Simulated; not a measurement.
# Cu started in the widest void in diamond Si, 65 atoms, charge +1, part 2 of 4

unnamed code, PAW. The steps go on from the part before.

## (3) HSE06 on the final geometry

in.yaml

```yaml
crystal:
  lattice:
    - [10.865579, 0.000000, 0.000000]
    - [0.000000, 10.865579, 0.000000]
    - [0.000000, 0.000000, 10.865579]
  atoms:
    - { symbol: Si, position: [0.999673, 0.999201, 0.999469] }
    - { symbol: Si, position: [0.999497, 0.999141, 0.498791] }
    - { symbol: Si, position: [0.999701, 0.498715, 0.999475] }
    - { symbol: Si, position: [0.000438, 0.500180, 0.500351] }
    - { symbol: Si, position: [0.499060, 0.999165, 0.999281] }
    - { symbol: Si, position: [0.500581, 0.000143, 0.500336] }
    - { symbol: Si, position: [0.500570, 0.500160, 0.000221] }
    - { symbol: Si, position: [0.505989, 0.505674, 0.505811] }
    - { symbol: Si, position: [0.124656, 0.124184, 0.124425] }
    - { symbol: Si, position: [0.122317, 0.121800, 0.627651] }
    - { symbol: Si, position: [0.122754, 0.627043, 0.122437] }
    - { symbol: Si, position: [0.125056, 0.625157, 0.625348] }
    - { symbol: Si, position: [0.627911, 0.121837, 0.122064] }
    - { symbol: Si, position: [0.625711, 0.124502, 0.625428] }
    - { symbol: Si, position: [0.625585, 0.625128, 0.124801] }
    - { symbol: Si, position: [0.630804, 0.630159, 0.630530] }
    - { symbol: Si, position: [0.249085, 0.248578, 0.999390] }
    - { symbol: Si, position: [0.246473, 0.246082, 0.502658] }
    - { symbol: Si, position: [0.250464, 0.750019, 0.999252] }
    - { symbol: Si, position: [0.249623, 0.749470, 0.500441] }
    - { symbol: Si, position: [0.750556, 0.250079, 0.999114] }
    - { symbol: Si, position: [0.749729, 0.249309, 0.500470] }
    - { symbol: Si, position: [0.750259, 0.749814, 0.000021] }
    - { symbol: Si, position: [0.751674, 0.751160, 0.499054] }
    - { symbol: Si, position: [0.374959, 0.374219, 0.123468] }
    - { symbol: Si, position: [0.375846, 0.375540, 0.625881] }
    - { symbol: Si, position: [0.375268, 0.874436, 0.125336] }
    - { symbol: Si, position: [0.375469, 0.874884, 0.624525] }
    - { symbol: Si, position: [0.874893, 0.374778, 0.125313] }
    - { symbol: Si, position: [0.875396, 0.374868, 0.624555] }
    - { symbol: Si, position: [0.875305, 0.874775, 0.125141] }
    - { symbol: Si, position: [0.875897, 0.875330, 0.625737] }
    - { symbol: Si, position: [0.249107, 0.999237, 0.248818] }
    - { symbol: Si, position: [0.250625, 0.998916, 0.750247] }
    - { symbol: Si, position: [0.246922, 0.502025, 0.246695] }
    - { symbol: Si, position: [0.249581, 0.500275, 0.749669] }
    - { symbol: Si, position: [0.750468, 0.998905, 0.250361] }
    - { symbol: Si, position: [0.750273, 0.999674, 0.750062] }
    - { symbol: Si, position: [0.749903, 0.500286, 0.249370] }
    - { symbol: Si, position: [0.751744, 0.498801, 0.751507] }
    - { symbol: Si, position: [0.374832, 0.123386, 0.374567] }
    - { symbol: Si, position: [0.375326, 0.125201, 0.874537] }
    - { symbol: Si, position: [0.376047, 0.625709, 0.375814] }
    - { symbol: Si, position: [0.375309, 0.624344, 0.875166] }
    - { symbol: Si, position: [0.874769, 0.125198, 0.375051] }
    - { symbol: Si, position: [0.875300, 0.124710, 0.875073] }
    - { symbol: Si, position: [0.875415, 0.624388, 0.375066] }
    - { symbol: Si, position: [0.875948, 0.625462, 0.875708] }
    - { symbol: Si, position: [0.999627, 0.248582, 0.248819] }
    - { symbol: Si, position: [0.999385, 0.250032, 0.750303] }
    - { symbol: Si, position: [0.999561, 0.749969, 0.250170] }
    - { symbol: Si, position: [0.000267, 0.749822, 0.750042] }
    - { symbol: Si, position: [0.502944, 0.246088, 0.246229] }
    - { symbol: Si, position: [0.500759, 0.249291, 0.749471] }
    - { symbol: Si, position: [0.500704, 0.749436, 0.249395] }
    - { symbol: Si, position: [0.499287, 0.751129, 0.751415] }
    - { symbol: Si, position: [0.123641, 0.374243, 0.374732] }
    - { symbol: Si, position: [0.125542, 0.374762, 0.874683] }
    - { symbol: Si, position: [0.125572, 0.874470, 0.374989] }
    - { symbol: Si, position: [0.125348, 0.874825, 0.875091] }
    - { symbol: Si, position: [0.626070, 0.375589, 0.375642] }
    - { symbol: Si, position: [0.624780, 0.374878, 0.875144] }
    - { symbol: Si, position: [0.624749, 0.874880, 0.375228] }
    - { symbol: Si, position: [0.625936, 0.875308, 0.875662] }
    - { symbol: Cu, position: [0.379129, 0.377714, 0.378935] }
  symmetry: { detect: false }
kpoints:
  mp_grid: { grid: [1, 1, 1], shift: [0.25, 0.25, 0.25] }
hamiltonian:
  xc: hse06
total_charge: 1
scf:
  occupations: { method: fermi_dirac, width: 0.01 }
output:
  forces: true
  eigenvalues: true
  populations: true
  charged_corrections: { epsilon: 11.7 }
  eigenstates: { kpoints: [[0.25, 0.25, 0.25]], e_range: [-6.0, 6.0], localisation: true }
  write_density: true
  write_potential: true
  elf: true
  volumetric_format: npy
```

On the command line:

```console
$ dft run in.yaml --threads 4 --pin off --max-ram 61750MiB --runs-dir r --events-out ev --progress --plain --backend cuda --devices 0, --max-vram 37GiB
```

What it wrote:

```text
Pseudopotentials: kind: paw
Functional definition: HSE06
  parameter a = 0.25
  parameter omega = 0.11/bohr
  exchange = pbe_x - a*pbe_x_sr(omega) + a*exact_x_sr(omega)
  correlation = pbe_c
Crystal: 65 atoms, lattice volume = 1282.799 Å³
Basis set: ecut = 420 eV, 25173 PW (Γ), exchange–correlation on 150×150×150 points (8 copies of the dense FFT grid, shifted against one another)
Bands: 202, of which v1, the nominal top of the filled ones, is band 137 counted from 1 (136 counted from 0)
Symmetry: 1 space group operations
k-points: 1
Non-local potential: Si, projectors of the file, l = 0: 2, l = 1: 2, l = 2: 2
Non-local potential: Cu, projectors of the file, l = 0: 3, l = 1: 2, l = 2: 3, l = 3: 1
PAW form: soft (Blöchl's): semilocal exchange-correlation on the pseudo side does not see the compensation charge
PAW frozen core: Si, regenerated for the run's functional, and the local potential with it (the file was generated under x = pbe(κ = 0.804, μ = 0.2195149727645171), c = pbe(β = 0.06672455060314922))
PAW frozen core: Cu, regenerated for the run's functional, and the local potential with it (the file was generated under x = pbe(κ = 0.804, μ = 0.2195149727645171), c = pbe(β = 0.06672455060314922))
PAW one-centre angular grid: Si, 110 points (default); XC on 64 Gauss nodes
PAW one-centre angular grid: Cu, 590 points (default); XC on 64 Gauss nodes
Initial density: superposition of atomic densities (neutral atoms scaled as one to the charged cell's electrons: chi_scale 0, normalization atom), corrected by the library's trained network
Initial wavefunctions: pseudopotential atomic-orbital guess
Functional: x = pbe(κ = 0.804, μ = 0.2195149727645171), c = pbe(β = 0.06672455060314922), warm-up for x = pbe(κ = 0.804, μ = 0.2195149727645171) + 0.25 (exact − pbe) at short range (hse, ω = 0.20786987370883472 Å⁻¹), c = pbe(β = 0.06672455060314922); HSE06 as pw.x's `hse` composes it (authors' and Libxc's form: `xc: wpbeh`)
SCF iter   1: F=—  HF=-47322.241408 eV  |F-HF|=—  |Δ(HF+E_count)|=         —  Δρ=1.18e-2  dr2=1.89e0  ethr=1.77e-3  ⟨swp⟩=18.0  Hψ=1180  notcnv=0
preconditioner: auto → none  [insulator: Δε(μ)=0.847 eV  Ē_g=7.861 eV  σ=0.010 eV  W_gap=1.00  n_scr=202 (ndim 8)  ℏωp=16.9 eV  f_vac=0.000  D(μ)=0.00/eV (n_scr^D=0)]
SCF iter   2: F=—  HF=-47322.048962 eV  |F-HF|=—  |Δ(HF+E_count)|=   1.92e-1  Δρ=7.21e-3  dr2=6.34e-1  ethr=6.90e-4  ⟨swp⟩=11.0  Hψ=526  notcnv=0
iter 3 solved again at ethr=1.02e-5 eV; its pass at ethr=2.32e-4 eV (dr2=2.80e-2 eV) is discarded
SCF iter   3: F=—  HF=-47321.945894 eV  |F-HF|=—  |Δ(HF+E_count)|=   1.03e-1  Δρ=1.78e-3  dr2=2.90e-2  ethr=1.02e-5  ⟨swp⟩=12.0  Hψ=1003  notcnv=0  defer=1
SCF iter   4: F=—  HF=-47321.945231 eV  |F-HF|=—  |Δ(HF+E_count)|=   6.63e-4  Δρ=9.38e-4  dr2=1.14e-2  ethr=1.02e-5  ⟨swp⟩=6.0  Hψ=516  notcnv=0  defer=1
SCF iter   5: F=—  HF=-47321.943484 eV  |F-HF|=—  |Δ(HF+E_count)|=   1.75e-3  Δρ=4.36e-4  dr2=1.92e-3  ethr=4.16e-6  ⟨swp⟩=6.0  Hψ=482  notcnv=0  defer=1
SCF iter   6: F=—  HF=-47321.943628 eV  |F-HF|=—  |Δ(HF+E_count)|=   1.44e-4  Δρ=1.73e-4  dr2=7.33e-4  ethr=7.01e-7  ⟨swp⟩=6.0  Hψ=449  notcnv=0  defer=1
SCF iter   7: F=—  HF=-47321.943541 eV  |F-HF|=—  |Δ(HF+E_count)|=   8.69e-5  Δρ=1.72e-4  dr2=3.19e-4  ethr=2.67e-7  ⟨swp⟩=4.0  Hψ=342  notcnv=0  defer=1
SCF iter   8: F=-47321.943457 eV  HF=-47321.943496 eV  |F-HF|=3.98e-5  |Δ(HF+E_count)|=   4.50e-5  Δρ=5.73e-5  dr2=4.01e-5  ethr=1.16e-7  ⟨swp⟩=5.0  Hψ=348  notcnv=0  defer=1
SCF 1 stopped early in 8 iterations: F = -47321.943457 eV  dr2 = 4.01e-5
Initial density: handed on by an earlier stage of this run
Initial wavefunctions: those handed on with the density
Functional: x = pbe(κ = 0.804, μ = 0.2195149727645171) + 0.25 (exact − pbe) at short range (hse, ω = 0.20786987370883472 Å⁻¹), c = pbe(β = 0.06672455060314922); HSE06 as pw.x's `hse` composes it (authors' and Libxc's form: `xc: wpbeh`)
Exchange kernel: α = 0.2500, screened, ω = 0.2079 Å⁻¹, Wigner–Seitz truncation, v(0) = 943.1428 eV·Å³, q-mesh 1×1×1, nearest image of the exchange supercell L = 10.87 Å, pair-density grid 50×50×50, without the augmentation charges, whose exchange is taken in its separable form (sized by the pseudopotential files, 75×75×75 at the most)
Frozen-core exchange: fock
SCF iter   1: F=—  HF=-47352.481193 eV  |F-HF|=—  |Δ(HF+E_count)|=         —  Δρ=8.66e-3  dr2=7.35e-1  ethr=1.46e-7  ⟨swp⟩=11.0  Hψ=1334  notcnv=0
preconditioner: auto → none  [insulator: Δε(μ)=1.509 eV  Ē_g=9.107 eV  σ=0.010 eV  W_gap=1.00  n_scr=202 (ndim 8)  ℏωp=16.9 eV  f_vac=0.000  D(μ)=0.00/eV (n_scr^D=0)]
SCF iter   2: F=—  HF=-47352.349449 eV  |F-HF|=—  |Δ(HF+E_count)|=   1.32e-1  Δρ=1.95e-3  dr2=2.04e-1  ethr=1.46e-7  ⟨swp⟩=6.0  Hψ=975  notcnv=0
SCF iter   3: F=—  HF=-47352.335642 eV  |F-HF|=—  |Δ(HF+E_count)|=   1.38e-2  Δρ=1.52e-3  dr2=1.17e-1  ethr=1.46e-7  ⟨swp⟩=6.0  Hψ=962  notcnv=0
SCF iter   4: F=—  HF=-47352.433414 eV  |F-HF|=—  |Δ(HF+E_count)|=   9.78e-2  Δρ=1.32e-3  dr2=2.19e-2  ethr=1.46e-7  ⟨swp⟩=6.0  Hψ=947  notcnv=0
SCF iter   5: F=—  HF=-47352.429008 eV  |F-HF|=—  |Δ(HF+E_count)|=   4.41e-3  Δρ=2.43e-4  dr2=2.53e-3  ethr=1.46e-7  ⟨swp⟩=4.0  Hψ=790  notcnv=0
SCF iter   6: F=—  HF=-47352.434794 eV  |F-HF|=—  |Δ(HF+E_count)|=   5.79e-3  Δρ=2.70e-4  dr2=3.57e-3  ethr=1.46e-7  ⟨swp⟩=5.0  Hψ=777  notcnv=0
SCF iter   7: F=—  HF=-47352.434129 eV  |F-HF|=—  |Δ(HF+E_count)|=   6.64e-4  Δρ=1.23e-4  dr2=3.77e-4  ethr=1.46e-7  ⟨swp⟩=4.0  Hψ=425  notcnv=0
SCF iter   8: F=-47352.434054 eV  HF=-47352.434071 eV  |F-HF|=1.65e-5  |Δ(HF+E_count)|=   5.82e-5  Δρ=2.56e-5  dr2=4.14e-5  ethr=1.12e-7  ⟨swp⟩=4.0  Hψ=352  notcnv=0
SCF 2 stopped early in 8 iterations: F = -47352.434054 eV  dr2 = 4.14e-5
  Residual-converged pass: ⟨swp⟩=5.0  Hψ=646  notcnv=0  max |occ|·‖R‖ = 5.7e-6 eV (tolerance 6.7e-6 eV)  dr2=3.83e-5  dr2_onsite=1.27e-6  max |Δocc| = 0.0e0
[... from here the SCF cycle lines were not kept, up to the last twenty ...]
hybrid outer 1: dexx = +1.363e-1 eV, tail = 1.70e-4 eV
SCF iter   1: F=—  HF=-47352.432867 eV  |F-HF|=—  |Δ(HF+E_count)|=         —  Δρ=3.08e-5  dr2=6.35e-5  ethr=3.10e-7  ⟨swp⟩=6.0  Hψ=537  notcnv=0
preconditioner: auto → none  [insulator: Δε(μ)=1.575 eV  Ē_g=9.091 eV  σ=0.010 eV  W_gap=1.00  n_scr=202 (ndim 8)  ℏωp=16.9 eV  f_vac=0.000  D(μ)=0.00/eV (n_scr^D=0)]
SCF iter   2: F=—  HF=-47352.432856 eV  |F-HF|=—  |Δ(HF+E_count)|=   1.10e-5  Δρ=7.75e-6  dr2=1.09e-6  ethr=2.25e-8  ⟨swp⟩=3.0  Hψ=363  notcnv=0
SCF iter   3: F=—  HF=-47352.432859 eV  |F-HF|=—  |Δ(HF+E_count)|=   3.26e-6  Δρ=1.05e-5  dr2=1.90e-6  ethr=2.58e-10  ⟨swp⟩=6.0  Hψ=727  notcnv=0
SCF iter   4: F=—  HF=-47352.432859 eV  |F-HF|=—  |Δ(HF+E_count)|=   2.93e-7  Δρ=3.06e-6  dr2=4.49e-7  ethr=2.58e-10  ⟨swp⟩=4.0  Hψ=421  notcnv=0
SCF iter   5: F=—  HF=-47352.432858 eV  |F-HF|=—  |Δ(HF+E_count)|=   7.51e-8  Δρ=1.30e-6  dr2=3.80e-8  ethr=1.54e-10  ⟨swp⟩=3.0  Hψ=385  notcnv=0
SCF iter   6: F=-47352.432859 eV  HF=-47352.432859 eV  |F-HF|=1.69e-8  |Δ(HF+E_count)|=   9.28e-8  Δρ=9.83e-7  dr2=2.30e-8  ethr=1.41e-11 (applied; sched 1.02e-11)  ⟨swp⟩=7.0  Hψ=563  notcnv=0
SCF 3 converged in 6 iterations: F = -47352.432859 eV  dr2 = 2.30e-8
  Residual-converged pass: ⟨swp⟩=3.0  Hψ=344  notcnv=0  max |occ|·‖R‖ = 2.4e-6 eV (tolerance 2.5e-6 eV)  dr2=2.30e-8  dr2_onsite=1.20e-9  max |Δocc| = 0.0e0
hybrid outer 2: dexx = +3.677e-6 eV, tail = 1.30e-7 eV, Δε = 3.88e-3 eV (about 1.47e-4 eV left of the loop's levels), ΔF = 5.09e-3 eV/Å (tail 7.20e-4)
NSCF: frozen V_eff on 1 k-points
hybrid SCF converged: 2 outer / 14 inner (+8 warm-up), last move |dexx| = 3.68e-6 eV, tail = 1.30e-7 eV
Stability not checked: this state was not tested for a lower state beside it, because the functional holds exact exchange (a hybrid, or Hartree-Fock), whose exchange loop this test does not read (fock_operator; see scf.lower_state_search)
Free energy (F): -47352.432859 eV
Harris-Foulkes:  -47352.432859 eV  (|F-HF|=1.69e-8)
Internal energy: -47352.432859 eV  (E = F + TS)
E sigma→0 (E₀):  -47352.432859 eV
Fermi energy:    6.528917 eV
--- Per-component energies (eV) ---
  E_band       = -507.028059
  E_kinetic    = 2883.588508
  E_local      = -9961.264199  (includes V_loc(G=0)·N_el)
  E_nonlocal   = 2024.870575
  E_hartree    = 4284.159889
  E_xc         = -2945.693487
  E_vxc        = -2528.623590  (∫ρ·V_xc dr)
  E_exx        = -465.469889  (= α·E_x^exact, valence–valence)
  E_paw        = -34721.442452  (= ΣΔE_a)
  E_vpaw       = -562.981270  (= ΣTr[D̂ρ^β])
  E_aug_tail   = 0.000667  (compensation charges beyond the density's cutoff)
  E_ewald      = -8447.173761
  E_core_change = -4.008711  (= ΣΔE_core)
  E_smearing   = -0.000000  (= −TS)
  E_closure    = 0.000001  (closes the sum)
  E_deformation_potential = 12.763470  (in the stress; not in F)
  Σ components = -47352.432859   (vs F -47352.432859, Δ=0.00e0)
--- Forces (eV/Å), atoms counted from 1 ---
  atom   1  Si     0.00546713    -0.00366148     0.00731178
  atom   2  Si    -0.00123299    -0.00433453     0.01733338
  atom   3  Si    -0.00155818     0.00093921    -0.00233839
  atom   4  Si    -0.01343862    -0.00413849     0.00127094
  atom   5  Si     0.01497855    -0.00737233    -0.00148285
  atom   6  Si     0.00098329    -0.02068644     0.00259673
  atom   7  Si     0.00001336    -0.00641759    -0.01294230
  atom   8  Si     0.05104329     0.04546992     0.05038173
  atom   9  Si    -0.00589233    -0.00562368    -0.00958410
  atom  10  Si     0.02044972     0.01742478    -0.00764931
  atom  11  Si     0.00698172     0.00575115     0.00797268
  atom  12  Si    -0.00200359     0.00328467     0.00027667
  atom  13  Si    -0.00453252     0.01661311     0.01888308
  atom  14  Si    -0.00822366     0.01155397    -0.00728356
  atom  15  Si     0.00135843     0.00429104    -0.00050758
  atom  16  Si    -0.03903809    -0.03331359    -0.03633769
  atom  17  Si     0.00673122     0.00664229    -0.00338996
  atom  18  Si    -0.05378924    -0.05278473     0.05424787
  atom  19  Si     0.00983782    -0.00669856    -0.00049519
  atom  20  Si     0.00913359    -0.00286079     0.00320891
  atom  21  Si    -0.00305804    -0.00566521    -0.00121090
  atom  22  Si     0.00671323    -0.00168552     0.00126909
  atom  23  Si     0.01107187    -0.00091190     0.00548651
  atom  24  Si     0.00109558     0.00084072     0.03148595
  atom  25  Si    -0.00456043     0.00356247    -0.07764455
  atom  26  Si    -0.00150063    -0.00270673     0.09989910
  atom  27  Si    -0.00998369     0.00780207    -0.00877380
  atom  28  Si    -0.01118552     0.00970337     0.00716454
  atom  29  Si     0.00737247    -0.00430263    -0.00437968
  atom  30  Si     0.00214788     0.00059146     0.01028913
  atom  31  Si    -0.00110997     0.00047260    -0.01439160
  atom  32  Si    -0.00452295     0.00548310    -0.02843525
  atom  33  Si     0.00609159    -0.00454957     0.01008621
  atom  34  Si    -0.00157830    -0.00837642     0.00401015
  atom  35  Si    -0.05737592     0.05495397    -0.05608798
  atom  36  Si     0.00646562    -0.00358467    -0.00042649
  atom  37  Si     0.00405913    -0.00791367     0.00099641
  atom  38  Si     0.00840143    -0.00129793     0.00767891
  atom  39  Si    -0.00164602    -0.00260227     0.00706526
  atom  40  Si     0.00304592     0.02349408     0.00195610
  atom  41  Si    -0.00266046    -0.08230326    -0.00354506
  atom  42  Si    -0.01162453    -0.00436427     0.00502102
  atom  43  Si    -0.00954621     0.10288730    -0.00838133
  atom  44  Si    -0.00412199     0.01176781     0.00388703
  atom  45  Si     0.00568683    -0.00501781    -0.01187851
  atom  46  Si    -0.00502121     0.00486102    -0.00687954
  atom  47  Si     0.00581794     0.00903479    -0.00486315
  atom  48  Si    -0.00273153    -0.01316371    -0.00206736
  atom  49  Si    -0.00498641     0.00700033     0.00893005
  atom  50  Si    -0.00320137    -0.00304194    -0.00140021
  atom  51  Si    -0.00321610    -0.00350527     0.01282300
  atom  52  Si     0.00591977    -0.00029546     0.00998037
  atom  53  Si     0.05077858    -0.05117318    -0.04927582
  atom  54  Si    -0.00146721    -0.00312911     0.00746885
  atom  55  Si     0.00237195    -0.00315443     0.00825399
  atom  56  Si     0.03306174    -0.00028851     0.00118998
  atom  57  Si    -0.07263495     0.00260020    -0.00638159
  atom  58  Si    -0.00514203    -0.00439851     0.00493505
  atom  59  Si    -0.00714160     0.00504412    -0.01137312
  atom  60  Si    -0.01104305    -0.00092445    -0.00417571
  atom  61  Si     0.10320540    -0.00493479    -0.00277905
  atom  62  Si     0.01012917     0.00203032     0.00294449
  atom  63  Si     0.00920718     0.01045965    -0.01119546
  atom  64  Si    -0.02699493     0.00690857    -0.00515850
  atom  65  Cu    -0.01189841    -0.01031886    -0.01362218
  max |Σ_I F_I| component: 4.13e-5 eV/Å
--- Charged-cell corrections in eV (Makov–Payne, q = +1.000 e, ε = 11.700) ---
  F (periodic)     = -47352.432859  (uncorrected; the corrections below are reported, never added to it)
  E_corr1          = +0.160690  (monopole, q²α_M/2εL)
  F Makov-Payne    = -47352.272169  (F + E_corr1; no measured alignment; for a localised charge, not one spread in a band: unchecked)
--- Band table (eV) ---
  k-point 0: bands = [... 125 lower levels ..., "4.6434", "4.6454", "4.8140", "4.8147", "4.8163", "4.8951", "4.8962", "5.2016", "5.2504", "5.2523", "5.7351", "5.7385", "7.3139", "7.5550", "7.5552", "7.8966", "8.0494", "8.0504", "8.3234", "8.4447", "8.5428", "8.5431", "8.5541", "8.6708", ... 53 higher levels ...]
--- Löwdin populations: 65 sites ---
  site symbol       q [e]
     0     Si      3.9494
     1     Si      3.9477
[... 5 atoms left out ...]
     7     Si      4.0339
[... 9 atoms left out ...]
    17     Si      4.0374
[... 7 atoms left out ...]
    25     Si      3.9877
[... 8 atoms left out ...]
    34     Si      4.0384
[... 5 atoms left out ...]
    40     Si      3.9807
[... 1 atom left out ...]
    42     Si      3.9863
[... 9 atoms left out ...]
    52     Si      4.0372
[... 7 atoms left out ...]
    60     Si      3.9877
[... 3 atoms left out ...]
    64     Cu     18.2539
  spilling = 0.009349 (of n_electrons = 274.000000)
```

Wall time 30 s (1 × NVIDIA H100 80GB HBM3 with 4 threads of AMD EPYC 7R13, shared host); peak host memory 2.9 GiB.

Top filled level 5.739 eV, lowest empty level 7.314 eV: 1.58 eV apart at the single k point (¼, ¼, ¼). This point lies off Γ, so the spacing can exceed the gap by much.

The states next to the gap (eigenstates.tsv), from the top filled level:

| level (eV) | spin | filling | atoms sharing it | main element | its share | largest atom |
| --- | --- | --- | --- | --- | --- | --- |
| -0.54 | both | 2.00 | 55.0 | Si | 1.00 | – |
| -0.49 | both | 2.00 | 56.5 | Si | 0.97 | – |
| -0.49 | both | 2.00 | 56.6 | Si | 0.97 | – |
| 0.00 | both | 2.00 | 64.7 | Si | 0.99 | – |
| 0.00 | both | 2.00 | 64.7 | Si | 0.99 | – |
| 1.58 | both | 0.00 | 43.0 | Si | 0.91 | – |
| 1.82 | both | 0.00 | 64.4 | Si | 0.99 | – |
| 1.82 | both | 0.00 | 64.4 | Si | 0.99 | – |

The largest force by HSE06 is 0.10 eV/Å, on Si43: the geometry is not this level's minimum.

Density in a lattice plane of the grid's cell (edges 10.87 and 10.87 Å, at 0.374 of the third edge), which holds Si and Cu.

Values in e/Å³, 12 rows by 12 columns:
```
0.17 0.36 0.35 0.17 0.04 0.04 0.17 0.36 0.36 0.17 0.04 0.04
0.17 0.36 0.35 0.17 0.04 0.04 0.17 0.36 0.36 0.17 0.04 0.04
0.17 0.17 0.17 0.16 0.16 0.17 0.17 0.17 0.17 0.16 0.17 0.17
0.17 0.04 0.04 0.17 0.36 0.36 0.18 0.04 0.04 0.17 0.36 0.36
0.17 0.04 0.04 0.17 0.35 0.34 0.17 0.04 0.04 0.17 0.36 0.35
0.16 0.17 0.17 0.17 0.24 0.24 0.16 0.16 0.18 0.17 0.17 0.17
0.17 0.36 0.35 0.23 3.40 5.41 0.24 0.34 0.36 0.17 0.04 0.04
0.17 0.35 0.35 0.22 2.27 3.47 0.24 0.35 0.36 0.16 0.04 0.04
0.17 0.18 0.17 0.16 0.22 0.23 0.17 0.17 0.17 0.16 0.17 0.17
0.17 0.04 0.04 0.17 0.35 0.35 0.17 0.04 0.04 0.17 0.36 0.35
0.17 0.04 0.04 0.17 0.35 0.36 0.17 0.04 0.04 0.17 0.36 0.36
0.17 0.17 0.17 0.17 0.17 0.17 0.16 0.17 0.17 0.17 0.17 0.17
```
Columns run along the first of these edges and rows up along the second, over one cell in 12 and 12 even steps from the bottom left corner. Atoms in the plane (fractional): Si at (0.37, 0.12), Si at (0.38, 0.63), Si at (0.87, 0.13), Si at (0.88, 0.62), Si at (0.12, 0.37), Si at (0.13, 0.87), Si at (0.63, 0.38), Si at (0.62, 0.88), Cu at (0.38, 0.38).

ELF in the same plane.

Ten even steps from '0' (0.02) to '9' (0.79):
```
699799731112699799731112
684348610001684348610001
684348610002684348610001
799799621013799799631113
666666566566666666566567
731112699799731112699799
610001695348610001684348
610002684348610002684348
621112688788521113799799
566566554444456566666666
699798521212488799731112
684348413951484348510001
684348413841484348510001
699799521112589799621113
666665454445556666566566
731112698789631112699799
610002684348610001684348
610002684448610002684348
621113699799621113799799
566566666666566567666666
```
Columns run along the first of these edges and rows up along the second, over one cell in 24 and 20 even steps from the bottom left corner. Atoms in the plane (fractional): Si at (0.37, 0.12), Si at (0.38, 0.63), Si at (0.87, 0.13), Si at (0.88, 0.62), Si at (0.12, 0.37), Si at (0.13, 0.87), Si at (0.63, 0.38), Si at (0.62, 0.88), Cu at (0.38, 0.38).

Both are smooth fields of the valence electrons: close to the nuclei they are not physical.

Maxima of ELF outside the ion cores: 0.96 on the Si–Si line, 1.0 Å from Si.

(Part 2 of 4 ends here.)
